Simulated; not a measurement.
# ClRb: vertical energies of changing the electron count, by script

The task is vertical energies of changing the electron count, for ClRb.

Program: the Python package of the program. Level of theory: MP2/x2c-TZVPPall. These are calculated values, not measurements.

### 1 The structure

Bond lengths: Rb1–Cl2 3.030 Å.

No structure file is read: the coordinates are typed or built in the script.

### 2 The code

clrb_ip.py

```python
from dataclasses import dataclass

import dft as az


@dataclass(frozen=True)
class Options:
    basis_set: str = "x2c-TZVPPall"
    level: str = "MP2"


opts = Options()


def single_point(molecule, charge=0, unpaired=0):
    calc = (
        molecule.calculation()
        .basis(gaussian=opts.basis_set)
        .correlation(opts.level)
    )
    if charge:
        calc = calc.charge(charge)
    if unpaired:
        calc = calc.spin("collinear", total=unpaired)
    report = calc.run(threads=1, pin="off").report
    if report["published_state_doubts"]:
        print("  doubts:", report["published_state_doubts"])
    return report["free_energy_ev"]

GEOMETRY = """
Rb    0.00000    0.00000    0.00000
Cl    0.00000    0.00000    3.03000
"""


def main() -> None:
    system = az.Crystal.molecule()
    for line in GEOMETRY.strip().splitlines():
        symbol, *xyz = line.split()
        system = system.atom(symbol, [float(v) for v in xyz])

    parent = single_point(system, 0, 0)
    cation = single_point(system, 1, 1)
    print(f"E(N)   = {parent:.5f} eV")
    print(f"E(N-1) = {cation:.5f} eV  (1 unpaired)")
    print(f"vertical ionisation energy {cation - parent:.3f} eV")


if __name__ == "__main__":
    main()
```

### 3 Running it

Command:

```console
$ python clrb_ip.py
```

What it wrote:

```text
E(N)   = -93624.33327 eV
E(N-1) = -93616.13006 eV  (1 unpaired)
vertical ionisation energy 8.203 eV
```

Run time: 19 s. Hardware: 1 thread of Arm Neoverse V1, shared host; peak memory 0.34 GiB.

### 4 The runs side by side

The 2 runs, in the order started:

```csv
run,system,unpaired or total moment,energy (eV),<S²>,iterations in all,CPU time (s)
1,ClRb,not set,-93624.3333,0.00,15,2.4
2,"ClRb, charge +1",1,-93616.1301,0.76,119,16
```

Totals carry meaning only in balanced differences at one level of theory.

### 5 What came out

```
                  quantity     value
vertical ionisation energy  8.203 eV
             runs compared         2
```

What this shows: The ionisation energy is a difference of two total energies at the neutral geometry. At this unrelaxed geometry removing an electron costs 8.20 eV. The geometry is a force-field or estimated start, not a minimum of this method, and the basis set is short of its limit. All parts are taken at fixed geometry, without zero-point energy. At an unrelaxed start these energies can be a whole eV from those at the minimum, and a small affinity can change sign.
